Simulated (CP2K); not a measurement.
# Si2H4OF2 (SMILES O[SiH](F)[SiH2]F) at revPBE-D3(BJ)/TZV2P-MOLOPT-PBE-GTH (core potential)

What is the energy change on altering one bond length of Si2H4OF2 at revPBE-D3(BJ)/TZV2P-MOLOPT-PBE-GTH (core potential)? 

The results are computed with CP2K 2026.2.

**1. Starting point**

The species is Si2H4OF2 (9 atoms), meant as a singlet with charge 0. As SMILES, `O[SiH](F)[SiH2]F`. The shape is that of a PBE0-D4/def2-TZVP optimisation. This is one conformer, not always the lowest.

Bond lengths: O1–Si2 1.634 Å, Si2–F3 1.601 Å, Si2–Si4 2.358 Å, Si4–F5 1.612 Å, O1–H6 0.959 Å, Si2–H7 1.480 Å, Si4–H8 1.485 Å, Si4–H9 1.487 Å. Some angles: O1–Si2–F3 110.8°, O1–Si2–Si4 109.5°, F3–Si2–Si4 107.8°, Si2–Si4–F5 106.0°, O1–Si2–H7 106.2°, F3–Si2–H7 107.1°, Si4–Si2–H7 115.4°, Si2–O1–H6 118.4°, Si2–Si4–H8 114.0°, Si2–Si4–H9 111.6°.

**2. The energy at revPBE-D3(BJ)/TZV2P-MOLOPT-PBE-GTH (core potential)**

File qs.inp:

```
&GLOBAL
 PROJECT qs
 RUN_TYPE ENERGY
 PRINT_LEVEL MEDIUM
&END GLOBAL

&FORCE_EVAL
 METHOD Quickstep
 &DFT
  BASIS_SET_FILE_NAME BASIS_MOLOPT_UZH
  POTENTIAL_FILE_NAME POTENTIAL_UZH
  CHARGE 0
  MULTIPLICITY 1
  ! Quickstep
  &QS
   METHOD GPW
   EPS_DEFAULT 1.0E-10
  &END QS
  ! plane-wave cutoff in Ry
  &MGRID
   CUTOFF 400
   REL_CUTOFF 50
   NGRIDS 4
  &END MGRID
  ! cluster boundary conditions
  &POISSON
   PERIODIC NONE
   POISSON_SOLVER MULTIPOLE
  &END POISSON
  &SCF
   SCF_GUESS ATOMIC
   EPS_SCF 1.0E-06
   MAX_SCF 40
   &OT ON
    MINIMIZER CG
    PRECONDITIONER FULL_SINGLE_INVERSE
   &END OT
   &OUTER_SCF
    EPS_SCF 1.0E-06
    MAX_SCF 10
   &END OUTER_SCF
  &END SCF
  &XC
   &XC_FUNCTIONAL
    &PBE
     PARAMETRIZATION REVPBE
    &END PBE
   &END XC_FUNCTIONAL
   &VDW_POTENTIAL
    POTENTIAL_TYPE PAIR_POTENTIAL
    &PAIR_POTENTIAL
     TYPE DFTD3(BJ)
     PARAMETER_FILE_NAME dftd3.dat
     REFERENCE_FUNCTIONAL revPBE
     R_CUTOFF 15
    &END PAIR_POTENTIAL
   &END VDW_POTENTIAL
  &END XC
  &PRINT
   &MOMENTS
    PERIODIC F
    REFERENCE COM
    MAX_MOMENT 1
   &END MOMENTS
   &MO_CUBES
    NLUMO 1
    NHOMO -1
    WRITE_CUBE F
   &END MO_CUBES
   &HIRSHFELD OFF
   &END HIRSHFELD
  &END PRINT
 &END DFT
 &SUBSYS
  &CELL
   ABC [angstrom] 11.4 11.3 11.1
   PERIODIC NONE
  &END CELL
  &COORD
   O      0.844300     1.766700    -0.485000
   Si     0.969400     0.137800    -0.453100
   F      0.986700    -0.459700    -1.938500
   Si    -0.894000    -0.772400     0.668300
   F     -2.133900     0.202600     0.333800
   H     -0.014200     2.154900    -0.665100
   H      2.284600    -0.163900     0.153800
   H     -1.253000    -2.143900     0.226600
   H     -0.701500    -0.768300     2.142300
  &END COORD
  &TOPOLOGY
   &CENTER_COORDINATES
   &END CENTER_COORDINATES
  &END TOPOLOGY
  &KIND O
   BASIS_SET TZV2P-MOLOPT-PBE-GTH-q6
   POTENTIAL GTH-PBE-q6
  &END KIND
  &KIND Si
   BASIS_SET TZV2P-MOLOPT-PBE-GTH-q4
   POTENTIAL GTH-PBE-q4
  &END KIND
  &KIND F
   BASIS_SET TZV2P-MOLOPT-PBE-GTH-q7
   POTENTIAL GTH-PBE-q7
  &END KIND
  &KIND H
   BASIS_SET TZV2P-MOLOPT-PBE-GTH-q1
   POTENTIAL GTH-PBE-q1
  &END KIND
 &END SUBSYS
&END FORCE_EVAL
```

Started as:

```sh
OMP_NUM_THREADS=1 cp2k.psmp qs.inp > qs.out
```

Output:

```text
CP2K| version string:                                       CP2K version 2026.2
[...]
 GLOBAL| Method name                                                        CP2K
[...]
 GLOBAL| Run type                                                         ENERGY
[...]
 DFT| Spin restricted Kohn-Sham (RKS) calculation                            RKS
 DFT| Multiplicity                                                             1
[...]
 DFT| Charge                                                                   0
[...]
 FUNCTIONAL| PBE:
[...]
 QS| Method:                                                                 GPW
[...]
 QS| Density cutoff [a.u.]:                                                200.0
[...]
 QS| Relative density cutoff [a.u.]:                                        25.0
[...]
                             - Atoms:                                          9
[...]
                             - Spherical basis functions:                    201
[...]
 Number of electrons:                                                         32
[...]
     1 OT CG       0.80E-01    1.7     0.11164500       -71.5536520988 -7.16E+01
[...]
     3 OT CG       0.11E+00    1.9     0.00000070       -74.9820758570 -8.79E-10
  *** SCF run converged in     3 steps ***
[...]
  Overlap energy of the core charge distribution:               0.00000007859559
  Self energy of the core charge distribution:               -196.39023326386135
  Core Hamiltonian energy:                                     54.86654240976188
  Hartree energy:                                              83.44178285950048
  Exchange-correlation energy:                                -16.88452804979323
  Dispersion energy:                                           -0.01563989115467
  Total energy:                                               -74.98207585695130
[...]
                     Mulliken Population Analysis
 #  Atom  Element  Kind  Atomic population                           Net charge
       1     O        1          6.359389                             -0.359389
       2     Si       2          3.284311                              0.715689
       3     F        3          7.372417                             -0.372417
       4     Si       2          3.452140                              0.547860
       5     F        3          7.387333                             -0.387333
       6     H        4          0.870060                              0.129940
       7     H        4          1.092440                             -0.092440
       8     H        4          1.088455                             -0.088455
       9     H        4          1.093456                             -0.093456
 # Total charge                             32.000000                 -0.000000
[...]
  Dipole moment [Debye]
    X= -0.2129300E+00 Y= -0.1731541E+00 Z=  0.9530539E+00  Total=      0.9917829
[...]
 HOMO - LUMO gap [eV] :    4.997295
 ENERGY| Total FORCE_EVAL ( QS ) energy [hartree]            -74.982075856951298
[...]
```

It took 2.1 min on 1 thread of Arm Neoverse V2, shared host; peak memory 1 GiB.

**3. The distorted shape**

File job.inp:

```
&GLOBAL
  PROJECT job
  RUN_TYPE ENERGY
  PRINT_LEVEL MEDIUM
&END GLOBAL

&FORCE_EVAL
  METHOD QS
  &DFT
    BASIS_SET_FILE_NAME BASIS_MOLOPT_UZH
    POTENTIAL_FILE_NAME POTENTIAL_UZH
    CHARGE 0
    MULTIPLICITY 1
    &QS
      METHOD GPW
      EPS_DEFAULT 1.0E-10
    &END QS
    &MGRID
      CUTOFF 400
      REL_CUTOFF 50
      NGRIDS 4
    &END MGRID
    &POISSON
      PERIODIC NONE
      POISSON_SOLVER MULTIPOLE
    &END POISSON
    &SCF
      SCF_GUESS ATOMIC
      EPS_SCF 1.0E-06
      MAX_SCF 40
      &OT ON
        MINIMIZER DIIS
        PRECONDITIONER FULL_SINGLE_INVERSE
      &END OT
      &OUTER_SCF
        EPS_SCF 1.0E-06
        MAX_SCF 8
      &END OUTER_SCF
    &END SCF
    &XC
      &XC_FUNCTIONAL
        &PBE
          PARAMETRIZATION REVPBE
        &END PBE
      &END XC_FUNCTIONAL
      &VDW_POTENTIAL
        POTENTIAL_TYPE PAIR_POTENTIAL
        &PAIR_POTENTIAL
          TYPE DFTD3(BJ)
          PARAMETER_FILE_NAME dftd3.dat
          REFERENCE_FUNCTIONAL revPBE
          R_CUTOFF 15
        &END PAIR_POTENTIAL
      &END VDW_POTENTIAL
    &END XC
    &PRINT
      &MOMENTS
        PERIODIC F
        REFERENCE COM
        MAX_MOMENT 1
      &END MOMENTS
      &MO_CUBES
        NLUMO 1
        NHOMO -1
        WRITE_CUBE F
      &END MO_CUBES
      &HIRSHFELD OFF
      &END HIRSHFELD
    &END PRINT
  &END DFT
  &SUBSYS
    &CELL
      ABC [angstrom] 11.6 11.3 11.1
      PERIODIC NONE
    &END CELL
    &COORD
      O      0.647016     1.811956    -0.576037
      Si     0.772116     0.183056    -0.544137
      F      0.789416    -0.414444    -2.029537
      Si    -1.091284    -0.727144     0.577263
      F     -2.331184     0.247856     0.242763
      H     -0.211484     2.200156    -0.756137
      H      2.284600    -0.163900     0.153800
      H     -1.450284    -2.098644     0.135563
      H     -0.898784    -0.723044     2.051263
    &END COORD
    &TOPOLOGY
      &CENTER_COORDINATES
      &END CENTER_COORDINATES
    &END TOPOLOGY
    &KIND O
      BASIS_SET TZV2P-MOLOPT-PBE-GTH-q6
      POTENTIAL GTH-PBE-q6
    &END KIND
    &KIND Si
      BASIS_SET TZV2P-MOLOPT-PBE-GTH-q4
      POTENTIAL GTH-PBE-q4
    &END KIND
    &KIND F
      BASIS_SET TZV2P-MOLOPT-PBE-GTH-q7
      POTENTIAL GTH-PBE-q7
    &END KIND
    &KIND H
      BASIS_SET TZV2P-MOLOPT-PBE-GTH-q1
      POTENTIAL GTH-PBE-q1
    &END KIND
  &END SUBSYS
&END FORCE_EVAL
```

Started as:

```sh
OMP_NUM_THREADS=1 cp2k.psmp job.inp > job.out
```

Output:

```text
CP2K| version string:                                       CP2K version 2026.2
[...]
 GLOBAL| Method name                                                        CP2K
[...]
 GLOBAL| Run type                                                         ENERGY
[...]
 DFT| Spin restricted Kohn-Sham (RKS) calculation                            RKS
 DFT| Multiplicity                                                             1
[...]
 DFT| Charge                                                                   0
[...]
 FUNCTIONAL| PBE:
[...]
 QS| Method:                                                                 GPW
[...]
 QS| Density cutoff [a.u.]:                                                200.0
[...]
 QS| Relative density cutoff [a.u.]:                                        25.0
[...]
                             - Atoms:                                          9
[...]
                             - Spherical basis functions:                    201
[...]
 Number of electrons:                                                         32
[...]
     1 OT DIIS     0.80E-01    1.7     0.11325566       -71.4721332439 -7.15E+01
[...]
     4 OT DIIS     0.80E-01    1.7     0.00000073       -74.9711334752 -1.54E-09
  *** SCF run converged in     4 steps ***
[...]
  Overlap energy of the core charge distribution:               0.00000006808056
  Self energy of the core charge distribution:               -196.39023326386135
  Core Hamiltonian energy:                                     54.74839484489174
  Hartree energy:                                              83.52574505093678
  Exchange-correlation energy:                                -16.83940201715196
  Dispersion energy:                                           -0.01563815810896
  Total energy:                                               -74.97113347521316
[...]
                     Mulliken Population Analysis
 #  Atom  Element  Kind  Atomic population                           Net charge
       1     O        1          6.353331                             -0.353331
       2     Si       2          3.286648                              0.713352
       3     F        3          7.362081                             -0.362081
       4     Si       2          3.440729                              0.559271
       5     F        3          7.385926                             -0.385926
       6     H        4          0.868984                              0.131016
       7     H        4          1.124209                             -0.124209
       8     H        4          1.086595                             -0.086595
       9     H        4          1.091498                             -0.091498
 # Total charge                             32.000000                 -0.000000
[...]
  Dipole moment [Debye]
    X= -0.5655354E+00 Y= -0.1340334E+00 Z=  0.8677494E+00  Total=      1.0444062
[...]
 HOMO - LUMO gap [eV] :    4.940833
 ENERGY| Total FORCE_EVAL ( QS ) energy [hartree]            -74.971133475213165
[...]
```

Wall time 80 s (1 thread of Arm Neoverse V2, shared host); peak memory 1 GiB.

**4. Results**

Level: revPBE-D3(BJ)/TZV2P-MOLOPT-PBE-GTH (core potential).

```
                                                          quantity          value
                                         first shape: total energy   -74.98208 Eh
                                        first shape: dipole moment         0.99 D
                                          first shape: HOMO energy       -6.95 eV
                                          first shape: LUMO energy       -1.95 eV
                                        first shape: HOMO–LUMO gap        5.00 eV
                                    first shape: dispersion energy  -41.06 kJ/mol
                                     distorted shape: total energy   -74.97113 Eh
                                    distorted shape: dipole moment         1.04 D
                                      distorted shape: HOMO energy       -6.94 eV
                                      distorted shape: LUMO energy       -2.00 eV
                                    distorted shape: HOMO–LUMO gap        4.94 eV
                                distorted shape: dispersion energy  -41.06 kJ/mol
energy change with the Si2–H7 bond stretched from 1.480 to 1.702 Å       0.298 eV
```

What this shows: With the Si2–H7 bond stretched from 1.480 to 1.702 Å the energy rises by 0.30 eV (28.7 kJ/mol). The first shape isn't relaxed at this level, so the change isn't measured from a minimum.
